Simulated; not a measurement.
# Hf4N: a closer look at a trial structure, part 2 of 3

This session takes a relaxed cell of Hf4N and sets out to see whether it has a gap, which orbitals make up the states near it and how charge is shared, tighten the relaxation and compute its phonons.

DFT PBE, scalar-relativistic, plane waves, PAW.

## (4) A stricter relaxation, on the response runs' mesh and smearing

Input file input.yaml:

```yaml
crystal:
  lattice:
    - [-2.2467373, 2.2467373, 4.5996316]
    - [2.2467373, -2.2467373, 4.5996316]
    - [2.2467373, 2.2467373, -4.5996316]
  atoms:
    - { symbol: Hf, position: [0.0, 0.5, 0.5] }
    - { symbol: Hf, position: [0.5, 0.0, 0.5] }
    - { symbol: Hf, position: [0.241315, 0.241315, 0.0] }
    - { symbol: Hf, position: [0.758685, 0.758685, 0.0] }
    - { symbol: "N", position: [0.0, 0.0, 0.0] }
basis:
  ecutwfc: 420
kpoints:
  mp_grid: { grid: [12, 12, 12] }
hamiltonian:
  xc: pbe
scf:
  occupations: { method: fermi_dirac, width: 0.15 }
output:
  forces: true
  stress: true
  eigenvalues: true
relax:
  adjacent_minimum: "off"
  f_tol: 0.001
  max_steps: 60
  cell: { stress_tol: 0.01 }
```

Run with:

```console
$ dft run input.yaml --threads 1 --pin off --max-ram 3072MiB --backend cpu --events-out ev --progress --plain --runs-dir out
```

Standard output:

```text
Warning: RAYON_NUM_THREADS=1 ignored (pool sized by the plan → 1); use --threads N
band count auto-derived: 67 (N_el = 109.0; filled up to band 55; 66 by the electrons, moments and atoms)
Engine: dft, aarch64-unknown-linux-gnu
Pseudopotentials: kind: paw
Pseudopotential: Hf, paw, valence charge 26, recommended cutoff 420 eV (normal), Hf.paw
Pseudopotential: N, paw, valence charge 5, recommended cutoff 420 eV (normal), N.paw
Functional definition: PBE
  parameter kappa = 0.804
  parameter beta = 0.06672455060314922
  exchange = pbe_x(kappa = kappa, mu = beta*pi^2/3)
  correlation = pbe_c(beta = beta)
Crystal: 5 atoms, lattice volume = 92.873 Å³
Basis set: ecut = 420 eV, 1831 PW (Γ), exchange–correlation on 80×80×80 points (8 copies of the dense FFT grid, shifted against one another)
Bands: 67, of which v1, the nominal top of the filled ones, is band 55 counted from 1 (54 counted from 0)
Symmetry: 16 space group operations
Space group: I4/mmm (ITA 139), of the structure as read, at distance tolerance 4.5e-5 Å
k-points: 163 of 1728
Non-local potential: Hf, projectors of the file, l = 0: 3, l = 1: 2, l = 2: 2, l = 3: 3
Non-local potential: N, projectors of the file, l = 0: 2, l = 1: 2, l = 2: 1
PAW form: soft (Blöchl's): semilocal exchange-correlation on the pseudo side does not see the compensation charge
PAW one-centre angular grid: Hf, 590 points (default); XC on 64 Gauss nodes
PAW one-centre angular grid: N, 110 points (default); XC on 64 Gauss nodes
Initial density: superposition of atomic densities (neutral atoms: chi_scale 0, normalization atom), corrected by the library's trained network
Initial wavefunctions: pseudopotential atomic-orbital guess
Functional: x = pbe(κ = 0.804, μ = 0.2195149727645171), c = pbe(β = 0.06672455060314922)
SCF iter   1: F=—  HF=-63273.119276 eV  |F-HF|=—  |Δ(HF+E_count)|=         —  Δρ=7.43e-3  dr2=9.07e-2  ethr=1.77e-3  ⟨swp⟩=4.6  Hψ=31720  notcnv=0
preconditioner: auto → Kerker (q_TF=auto, 2.802 Å⁻¹)  [metal: Δε(μ)=0.004 eV  Ē_g=17.756 eV  σ=0.150 eV  W_gap=0.01  n_scr=36 (ndim 8)  ℏωp=38.7 eV  f_vac=0.000  D(μ)=3.68/eV (n_scr^D=30)]
SCF iter   2: F=—  HF=-63273.105824 eV  |F-HF|=—  |Δ(HF+E_count)|=   1.35e-2  Δρ=3.48e-3  dr2=1.91e-2  ethr=8.33e-5  ⟨swp⟩=2.0  Hψ=13859  notcnv=0  defer=1
SCF iter   3: F=—  HF=-63273.102727 eV  |F-HF|=—  |Δ(HF+E_count)|=   3.10e-3  Δρ=1.47e-3  dr2=3.99e-3  ethr=1.75e-5  ⟨swp⟩=2.3  Hψ=13283  notcnv=0  defer=1
SCF iter   4: F=—  HF=-63273.101996 eV  |F-HF|=—  |Δ(HF+E_count)|=   7.31e-4  Δρ=6.77e-4  dr2=8.56e-4  ethr=3.66e-6  ⟨swp⟩=2.0  Hψ=17005  notcnv=0  defer=1
SCF iter   5: F=—  HF=-63273.101706 eV  |F-HF|=—  |Δ(HF+E_count)|=   2.90e-4  Δρ=3.11e-4  dr2=1.57e-4  ethr=7.86e-7  ⟨swp⟩=2.0  Hψ=16883  notcnv=0  defer=1
SCF iter   6: F=—  HF=-63273.101651 eV  |F-HF|=—  |Δ(HF+E_count)|=   5.52e-5  Δρ=8.46e-5  dr2=8.04e-6  ethr=1.44e-7  ⟨swp⟩=2.0  Hψ=16972  notcnv=0  defer=1
SCF iter   7: F=—  HF=-63273.101667 eV  |F-HF|=—  |Δ(HF+E_count)|=   1.61e-5  Δρ=2.78e-5  dr2=7.84e-7  ethr=7.38e-9  ⟨swp⟩=2.0  Hψ=19775  notcnv=0  defer=1
SCF iter   8: F=—  HF=-63273.101666 eV  |F-HF|=—  |Δ(HF+E_count)|=   2.25e-7  Δρ=1.74e-5  dr2=2.19e-7  ethr=7.19e-10  ⟨swp⟩=2.9  Hψ=21184  notcnv=0  defer=1
SCF iter   9: F=-63273.101666 eV  HF=-63273.101666 eV  |F-HF|=3.12e-8  |Δ(HF+E_count)|=   4.76e-7  Δρ=5.90e-6  dr2=3.18e-8  ethr=9.17e-11  ⟨swp⟩=8.5  Hψ=51909  notcnv=0
the search or the solves at the SCF's close seem to have found levels that the self-consistency loop had missed (the run counts 1). By its estimate they hold under 1e-12 electrons; where the run keeps them, the occupations were computed again with them
SCF 1 converged in 9 iterations: F = -63273.101666 eV  dr2 = 3.18e-8
relax step   1: F+E_penalty+E_count = -63273.10166599 eV  Δ(F+E_penalty+E_count) = +0.000e0 eV  max|allowed force component| = 3.242e-3 eV/Å  Δτ_max = 0.0000 Å  P = +0.190 GPa  Ω = 92.873 Å³  (9 SCF iters, dr2 threshold 1.00e-7 eV, accepted)
Crystal: 5 atoms, lattice volume = 93.609 Å³
Basis set: ecut = 420 eV, 1847 PW (Γ), exchange–correlation on 80×80×80 points (8 copies of the dense FFT grid, shifted against one another)
Initial density: handed on by an earlier stage of this run
Initial wavefunctions: those handed on with the density
iter 1 solved again at ethr=8.42e-7 eV; its pass at ethr=3.10e-3 eV (dr2=9.18e-4 eV) is discarded
SCF iter   1: F=—  HF=-63273.098645 eV  |F-HF|=—  |Δ(HF+E_count)|=         —  Δρ=1.26e-3  dr2=9.23e-4  ethr=8.42e-7  ⟨swp⟩=2.0  Hψ=46438  notcnv=0
preconditioner: auto → Kerker (q_TF=auto, 2.798 Å⁻¹)  [metal: Δε(μ)=0.007 eV  Ē_g=17.748 eV  σ=0.150 eV  W_gap=0.01  n_scr=36 (ndim 8)  ℏωp=38.6 eV  f_vac=0.000  D(μ)=3.74/eV (n_scr^D=30)]
SCF iter   2: F=—  HF=-63273.098497 eV  |F-HF|=—  |Δ(HF+E_count)|=   1.48e-4  Δρ=6.57e-4  dr2=2.84e-4  ethr=8.42e-7  ⟨swp⟩=1.9  Hψ=11269  notcnv=0
SCF iter   3: F=—  HF=-63273.098462 eV  |F-HF|=—  |Δ(HF+E_count)|=   3.49e-5  Δρ=1.73e-4  dr2=4.93e-5  ethr=2.60e-7  ⟨swp⟩=2.0  Hψ=14588  notcnv=0
SCF iter   4: F=—  HF=-63273.098449 eV  |F-HF|=—  |Δ(HF+E_count)|=   1.26e-5  Δρ=9.92e-5  dr2=1.44e-5  ethr=4.52e-8  ⟨swp⟩=2.0  Hψ=19515  notcnv=0
SCF iter   5: F=—  HF=-63273.098445 eV  |F-HF|=—  |Δ(HF+E_count)|=   3.87e-6  Δρ=4.71e-5  dr2=1.79e-6  ethr=1.32e-8  ⟨swp⟩=2.0  Hψ=14800  notcnv=0
SCF iter   6: F=—  HF=-63273.098445 eV  |F-HF|=—  |Δ(HF+E_count)|=   4.62e-7  Δρ=1.34e-5  dr2=1.57e-7  ethr=1.71e-10  ⟨swp⟩=3.7  Hψ=52083  notcnv=0
SCF iter   7: F=-63273.098445 eV  HF=-63273.098445 eV  |F-HF|=9.57e-9  |Δ(HF+E_count)|=   9.92e-9  Δρ=4.10e-6  dr2=1.73e-8  ethr=1.44e-10  ⟨swp⟩=4.4  Hψ=38516  notcnv=0
SCF 2 converged in 7 iterations: F = -63273.098445 eV  dr2 = 1.73e-8
relax step   2: F+E_penalty+E_count = -63273.09844486 eV  Δ(F+E_penalty+E_count) = +3.221e-3 eV  max|allowed force component| = 1.080e-1 eV/Å  Δτ_max = 0.0138 Å  P = -0.716 GPa  Ω = 93.609 Å³  energy of the carried Pulay correction = -6.974e-4 eV  (7 SCF iters, dr2 threshold 1.87e-7 eV, rejected (line search))
Crystal: 5 atoms, lattice volume = 92.999 Å³
iter 1 solved again at ethr=6.13e-7 eV; its pass at ethr=3.10e-3 eV (dr2=6.68e-4 eV) is discarded
SCF iter   1: F=—  HF=-63273.101795 eV  |F-HF|=—  |Δ(HF+E_count)|=         —  Δρ=1.07e-3  dr2=6.46e-4  ethr=6.13e-7  ⟨swp⟩=2.0  Hψ=46339  notcnv=0
preconditioner: auto → Kerker (q_TF=auto, 2.801 Å⁻¹)  [metal: Δε(μ)=0.004 eV  Ē_g=17.741 eV  σ=0.150 eV  W_gap=0.01  n_scr=36 (ndim 8)  ℏωp=38.7 eV  f_vac=0.000  D(μ)=3.71/eV (n_scr^D=30)]
SCF iter   2: F=—  HF=-63273.101691 eV  |F-HF|=—  |Δ(HF+E_count)|=   1.04e-4  Δρ=5.53e-4  dr2=1.95e-4  ethr=5.92e-7  ⟨swp⟩=2.0  Hψ=11344  notcnv=0
SCF iter   3: F=—  HF=-63273.101666 eV  |F-HF|=—  |Δ(HF+E_count)|=   2.46e-5  Δρ=1.51e-4  dr2=3.58e-5  ethr=1.79e-7  ⟨swp⟩=2.0  Hψ=14402  notcnv=0
SCF iter   4: F=—  HF=-63273.101658 eV  |F-HF|=—  |Δ(HF+E_count)|=   8.30e-6  Δρ=8.23e-5  dr2=1.02e-5  ethr=3.29e-8  ⟨swp⟩=2.0  Hψ=19510  notcnv=0
SCF iter   5: F=—  HF=-63273.101653 eV  |F-HF|=—  |Δ(HF+E_count)|=   5.15e-6  Δρ=4.11e-5  dr2=1.32e-6  ethr=9.33e-9  ⟨swp⟩=3.0  Hψ=19158  notcnv=0
SCF iter   6: F=—  HF=-63273.101653 eV  |F-HF|=—  |Δ(HF+E_count)|=   6.58e-7  Δρ=1.07e-5  dr2=1.06e-7  ethr=1.21e-9  ⟨swp⟩=2.0  Hψ=19502  notcnv=0
SCF iter   7: F=—  HF=-63273.101653 eV  |F-HF|=—  |Δ(HF+E_count)|=   2.63e-9  Δρ=3.83e-6  dr2=1.41e-8  ethr=9.69e-11  ⟨swp⟩=2.0  Hψ=19410  notcnv=0
SCF iter   8: F=—  HF=-63273.101653 eV  |F-HF|=—  |Δ(HF+E_count)|=   7.65e-9  Δρ=2.59e-6  dr2=6.61e-9  ethr=1.29e-11  ⟨swp⟩=3.0  Hψ=21304  notcnv=0
SCF iter   9: F=—  HF=-63273.101653 eV  |F-HF|=—  |Δ(HF+E_count)|=   4.93e-9  Δρ=1.07e-6  dr2=9.93e-10  ethr=6.07e-12  ⟨swp⟩=2.0  Hψ=19772  notcnv=0
SCF iter  10: F=—  HF=-63273.101653 eV  |F-HF|=—  |Δ(HF+E_count)|=   1.00e-9  Δρ=3.39e-7  dr2=9.74e-11  ethr=1.00e-12  ⟨swp⟩=2.0  Hψ=19847  notcnv=0
SCF iter  11: F=—  HF=-63273.101653 eV  |F-HF|=—  |Δ(HF+E_count)|=  4.37e-11  Δρ=7.25e-8  dr2=4.37e-12  ethr=1.00e-12  ⟨swp⟩=2.0  Hψ=15502  notcnv=0
SCF iter  12: F=-63273.101653 eV  HF=-63273.101653 eV  |F-HF|=0.00e0  |Δ(HF+E_count)|=    0.00e0  Δρ=1.55e-8  dr2=1.50e-13  ethr=1.00e-12  ⟨swp⟩=5.8  Hψ=51045  notcnv=0
SCF 3 converged in 12 iterations: F = -63273.101653 eV  dr2 = 1.50e-13
relax step   3: F+E_penalty+E_count = -63273.10165330 eV  Δ(F+E_penalty+E_count) = +1.268e-5 eV  max|allowed force component| = 1.238e-2 eV/Å  Δτ_max = 0.0021 Å  P = +0.028 GPa  Ω = 92.999 Å³  energy of the carried Pulay correction = -1.196e-4 eV  (12 SCF iters, accepted)
[... 9 lines left out ...]
relax step   4: F+E_penalty+E_count = -63273.10163879 eV  Δ(F+E_penalty+E_count) = +1.451e-5 eV  max|allowed force component| = 2.466e-3 eV/Å  Δτ_max = 0.0008 Å  P = -0.032 GPa  Ω = 93.026 Å³  energy of the carried Pulay correction = -1.458e-4 eV  (5 SCF iters, dr2 threshold 2.10e-8 eV, accepted)
[... 7 lines left out ...]
relax step   5: F+E_penalty+E_count = -63273.10165122 eV  Δ(F+E_penalty+E_count) = -1.242e-5 eV  max|allowed force component| = 1.399e-4 eV/Å  Δτ_max = 0.0002 Å  P = -0.013 GPa  Ω = 93.017 Å³  energy of the carried Pulay correction = -1.370e-4 eV  (4 SCF iters, dr2 threshold 4.89e-9 eV, accepted)
[... 8 lines left out ...]
relax step   6: F+E_penalty+E_count = -63273.10165963 eV  Δ(F+E_penalty+E_count) = -8.414e-6 eV  max|allowed force component| = 6.616e-4 eV/Å  Δτ_max = 0.0002 Å  P = +0.001 GPa  Ω = 93.010 Å³  energy of the carried Pulay correction = -1.305e-4 eV  (5 SCF iters, dr2 threshold 1.33e-9 eV, accepted)
Initial wavefunctions: pseudopotential atomic-orbital guess (no wavefunctions were taken with the density)
iter 1 solved again at ethr=1.58e-8 eV; its pass at ethr=3.10e-3 eV (dr2=1.72e-5 eV) is discarded
SCF iter   1: F=—  HF=-63273.101785 eV  |F-HF|=—  |Δ(HF+E_count)|=         —  Δρ=5.79e-6  dr2=5.07e-9  ethr=1.58e-8  ⟨swp⟩=4.1  Hψ=68750  notcnv=0
SCF iter   2: F=—  HF=-63273.101793 eV  |F-HF|=—  |Δ(HF+E_count)|=   8.25e-6  Δρ=3.18e-6  dr2=2.18e-9  ethr=4.65e-12  ⟨swp⟩=4.0  Hψ=30309  notcnv=0
SCF iter   3: F=—  HF=-63273.101793 eV  |F-HF|=—  |Δ(HF+E_count)|=   1.67e-9  Δρ=1.86e-6  dr2=6.70e-10  ethr=2.00e-12  ⟨swp⟩=2.0  Hψ=17416  notcnv=0
SCF iter   4: F=—  HF=-63273.101793 eV  |F-HF|=—  |Δ(HF+E_count)|=  9.17e-10  Δρ=6.07e-7  dr2=1.16e-10  ethr=1.00e-12  ⟨swp⟩=2.0  Hψ=16973  notcnv=0
SCF iter   5: F=—  HF=-63273.101793 eV  |F-HF|=—  |Δ(HF+E_count)|=  8.73e-11  Δρ=1.26e-7  dr2=1.91e-11  ethr=1.00e-12  ⟨swp⟩=1.0  Hψ=10921  notcnv=0
SCF iter   6: F=—  HF=-63273.101793 eV  |F-HF|=—  |Δ(HF+E_count)|=    0.00e0  Δρ=6.36e-8  dr2=4.48e-12  ethr=1.00e-12  ⟨swp⟩=1.0  Hψ=10921  notcnv=0
SCF iter   7: F=-63273.101793 eV  HF=-63273.101793 eV  |F-HF|=1.46e-11  |Δ(HF+E_count)|=    0.00e0  Δρ=2.59e-8  dr2=6.05e-13  ethr=1.00e-12  ⟨swp⟩=6.5  Hψ=55249  notcnv=0
SCF 7 converged in 7 iterations: F = -63273.101793 eV  dr2 = 6.05e-13
relax step   7: F+E_penalty+E_count = -63273.10179276 eV  Δ(F+E_penalty+E_count) = -1.331e-4 eV  max|allowed force component| = 5.683e-4 eV/Å  Δτ_max = 0.0000 Å  P = +0.002 GPa  Ω = 93.010 Å³  stress off target by 9.48e-3 GPa  SCF on the basis re-selected at this cell (its energy is not comparable with the rows above)  (7 SCF iters)
basis re-selected at this cell: Δ(F+E_penalty+E_count) = -1.331e-4 eV, ΔP = +0.002 GPa vs the last step (what re-selecting the basis moved, of the pressure what is left beyond the Pulay correction that the steps carried, after the strain that the cell walked since its last selection, with what the two solves' SCF thresholds leave and, on support functions, any second-order correction that the steps lacked; it is no measure of the basis error at this ecutwfc). This SCF's stress stands 9.48e-3 GPa from its target on what of the cell is left free (relax.cell.stress_tol is 1.00e-2 GPa) and its largest allowed force component is 5.68e-4 eV/Å (relax.f_tol is 1.00e-3 eV/Å): within both
SCF converged after 7 iterations
Free energy (F): -63273.101793 eV
Harris-Foulkes:  -63273.101793 eV  (|F-HF|=1.46e-11)
Internal energy: -63272.824589 eV  (E = F + TS)
E sigma→0 (E₀):  -63272.963191 eV
Entropy (-TS):   -0.277204 eV (-55.441 meV/atom)
Fermi energy:    19.764998 eV
--- Per-component energies (eV) ---
  E_band       = 198.564073
  E_kinetic    = 1825.626080
  E_local      = -20466.333683  (includes V_loc(G=0)·N_el)
  E_nonlocal   = -4931.825065
  E_hartree    = 9620.156577
  E_xc         = -1260.506392
  E_vxc        = -1141.534935  (∫ρ·V_xc dr)
  E_paw        = -27837.317333  (= ΣΔE_a)
  E_vpaw       = 5672.318364  (= ΣTr[D̂ρ^β])
  E_aug_tail   = 0.000091  (compensation charges beyond the density's cutoff)
  E_ewald      = -20222.624863
  E_smearing   = -0.277204  (= −TS)
  E_closure    = -0.000000  (closes the sum)
  Σ components = -63273.101793   (vs F -63273.101793, Δ=0.00e0)
--- Forces (eV/Å), atoms counted from 1 ---
  atom   1  Hf     0.00000000     0.00000000    -0.00000000
  atom   2  Hf    -0.00000000     0.00000000     0.00000000
  atom   3  Hf    -0.00000000    -0.00000000     0.00056827
  atom   4  Hf    -0.00000000     0.00000000    -0.00056827
  atom   5  N      0.00000000     0.00000000    -0.00000000
  max |Σ_I F_I| component: 3.47e-18 eV/Å
--- Stress (GPa, compression-positive) ---
       -0.001351      -0.000000       0.000000
       -0.000000      -0.001351       0.000000
       -0.000000      -0.000000       0.009478
  P = ⅓ Tr σ = 0.0023 GPa (0.023 kbar)
--- Band table (eV; the first three rows and the last of 163) ---
  k-point 0: bands = ["-41.9929", "-41.9424", "-41.8539", "-41.8251", "-10.9945", "-10.8939", "-10.8939", "-10.7029", "-10.7029", "-10.6034", "-10.5614", "-10.5614", "-10.5498", "-10.2936", "-10.2672", "-10.2672", "4.1622", "8.0334", "8.0393", "8.0393", "8.0527", "8.0575", "8.0648", "8.0648", "8.0725", "8.0725", "8.0761", "8.1061", "8.1129", "8.1131", "8.1131", "8.1693", "8.1693", "8.1716", "8.1734", "8.1734", "8.1795", "8.1906", "8.1908", "8.1908", "8.2026", "8.2164", "8.2164", "8.2168", "8.2294", "13.7214", "15.3333", "16.0781", "16.0781", "17.2289", "17.6571", "18.0986", "19.2417", "19.2417", "20.8931", "21.1148", "21.1148", "21.2857", "21.2857", "21.6079", "22.0101", "23.3890", "23.6793", "25.7373", "25.9202", "26.3165", "26.3165"]
  k-point 1: bands = ["-41.9909", "-41.9437", "-41.8532", "-41.8263", "-10.9809", "-10.9240", "-10.8649", "-10.7457", "-10.6766", "-10.5923", "-10.5663", "-10.5547", "-10.5256", "-10.3027", "-10.3007", "-10.2682", "4.2400", "8.0342", "8.0389", "8.0405", "8.0520", "8.0592", "8.0652", "8.0670", "8.0719", "8.0746", "8.0777", "8.1043", "8.1123", "8.1127", "8.1139", "8.1681", "8.1717", "8.1719", "8.1725", "8.1754", "8.1797", "8.1905", "8.1910", "8.1927", "8.2015", "8.2122", "8.2161", "8.2166", "8.2303", "13.8501", "15.2285", "15.8297", "15.9217", "17.3667", "17.8045", "18.2033", "19.1786", "19.3446", "20.7505", "20.9288", "20.9525", "21.1898", "21.3680", "21.4965", "22.4329", "23.4802", "23.8516", "25.4496", "25.9076", "26.0939", "26.1415"]
  k-point 2: bands = ["-41.9855", "-41.9475", "-41.8513", "-41.8298", "-10.9953", "-10.9411", "-10.8160", "-10.7849", "-10.6635", "-10.6046", "-10.5360", "-10.5114", "-10.4859", "-10.3882", "-10.3296", "-10.2717", "4.4554", "8.0361", "8.0377", "8.0435", "8.0500", "8.0629", "8.0639", "8.0722", "8.0732", "8.0818", "8.0825", "8.0991", "8.1114", "8.1148", "8.1162", "8.1644", "8.1676", "8.1759", "8.1780", "8.1799", "8.1802", "8.1912", "8.1925", "8.1968", "8.1982", "8.2038", "8.2136", "8.2151", "8.2331", "14.1812", "14.9589", "15.2131", "15.5678", "17.7387", "18.1761", "18.5052", "18.9275", "19.6399", "20.0062", "20.5102", "21.0534", "21.1918", "21.4119", "21.7260", "22.6581", "23.7247", "23.9825", "24.8591", "24.9438", "25.8814", "25.9865"]
  k-point 162: bands = ["-41.9840", "-41.9424", "-41.8633", "-41.8246", "-11.0185", "-11.0185", "-10.7173", "-10.6406", "-10.5961", "-10.5692", "-10.5692", "-10.5058", "-10.4903", "-10.4903", "-10.3429", "-10.3429", "4.2419", "8.0332", "8.0405", "8.0405", "8.0559", "8.0657", "8.0665", "8.0665", "8.0752", "8.0752", "8.0825", "8.1062", "8.1148", "8.1148", "8.1213", "8.1700", "8.1700", "8.1701", "8.1701", "8.1774", "8.1786", "8.1906", "8.1906", "8.1918", "8.1972", "8.2055", "8.2115", "8.2115", "8.2171", "14.1520", "15.7471", "16.4264", "16.4264", "16.4658", "16.7409", "17.6190", "17.6190", "18.7434", "19.1822", "20.7029", "22.6025", "22.6025", "22.7552", "22.7552", "24.0323", "24.2064", "24.8432", "24.8432", "24.8559", "25.2883", "25.6866"]
--- Relaxed structure (6 steps of the walk, 5 accepted, 1 SCFs on fresh bases) ---
  F+E_penalty+E_count = -63273.10179276 eV   max|allowed force component| = 5.683e-4 eV/Å   (the final SCF, on the basis selected at the relaxed cell)
  cell:  # Å, volume = 93.0100 Å³
    - [-2.2467195242539306, 2.2467195242539306, 4.606509517215676]
    - [2.2467195242539306, -2.2467195242539306, 4.606509517215676]
    - [2.2467195242539306, 2.2467195242539306, -4.606509517215676]
  atoms:
    - { symbol: Hf, position: [-8.839312580643726e-21, 0.5000000000000001, 0.5000000000000001] }
    - { symbol: Hf, position: [0.5000000000000001, -8.839312580643721e-21, 0.5000000000000001] }
    - { symbol: Hf, position: [0.24112984247217353, 0.24112984247217353, -1.1835463205674732e-35] }
    - { symbol: Hf, position: [0.7588701575278267, 0.7588701575278267, -2.1058309952615864e-35] }
    - { symbol: N, position: [-8.839312580643724e-21, -8.839312580643718e-21, 5.240377420998901e-36] }
```

It took 8.2 min on 1 thread of Arm Neoverse V2, shared host; peak memory 0.91 GiB.

The steps of the relaxation:

| step | energy from step 1 (eV/cell) | largest force component (eV/Å) | pressure (GPa) | volume (Å³) |
| --- | --- | --- | --- | --- |
| 1 | 0.0000 | 0.0032 | 0.19 | 92.87 |
| 2 | 0.0032 | 0.1080 | -0.72 | 93.61 |
| 3 | 0.0000 | 0.0124 | 0.03 | 93.00 |
| 4 | 0.0000 | 0.0025 | -0.03 | 93.03 |
| 5 | 0.0000 | 0.0001 | -0.01 | 93.02 |
| 6 | 0.0000 | 0.0007 | 0.00 | 93.01 |
| 7 | -0.0001 | 0.0006 | 0.00 | 93.01 |

Step 1 is the start. Step 7 repeats the geometry before it on a plane-wave basis chosen anew for that cell, so its energy need not be comparable with the rows above. Step 2 was tried and not accepted.

Lengths and angles in the start's conventional setting:

|  | before | after | change |
| --- | --- | --- | --- |
| a (Å) | 4.493 | 4.493 | 0.0 % |
| b (Å) | 4.493 | 4.493 | 0.0 % |
| c (Å) | 9.199 | 9.213 | +0.1 % |
| volume (Å³/atom) | 18.57 | 18.60 | +0.1 % |
| shortest distance (Å) | 2.220 | 2.222 | +0.1 % |
| space group (0.01 Å) | I4/mmm | I4/mmm | same |

The run keeps the 16 symmetry operations of the start, so it could not have lowered the symmetry.

(Part 2 of 3 ends here.)
